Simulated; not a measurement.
**GeO− (quartet): relaxing a cheap start**

Computed with an electronic-structure code, Gaussian basis. Level: UKS PBE0/def2-TZVPD.

## 1. Where the work starts

2 atoms, charge -1, spin multiplicity 4.

Atoms are counted from 1 here; the program's logs count them from 0.

Bond lengths: Ge1–O2 1.730 Å.

The start is set by covalent radii. Sticks and bond lists go by distance. No spin-orbit coupling is included. 

## 2. The run

in.yaml

```yaml
crystal:
  periodic: [false, false, false]
  atoms:
    - {symbol: Ge, position_ang: [0.000000, 0.000000, 0.000000]}
    - {symbol: O, position_ang: [0.000000, 0.000000, 1.729800]}
basis:
  gaussian: {orbitals: def2-TZVPD}
total_charge: -1
magnetization: {spin_polarized: true, initial_magnetization: 3}
hamiltonian: {xc: pbe0}
relax: {f_tol: 0.004, max_steps: 80}
```

Launch:

```sh
$ dft run in.yaml --threads 1 --pin off --events-out ev --progress --plain --max-ram 2176MiB
```

Q: Estimate wall time and peak memory on 1 thread of Arm Neoverse V1, shared host.

About 88 s, with a peak of 0.25 GiB.
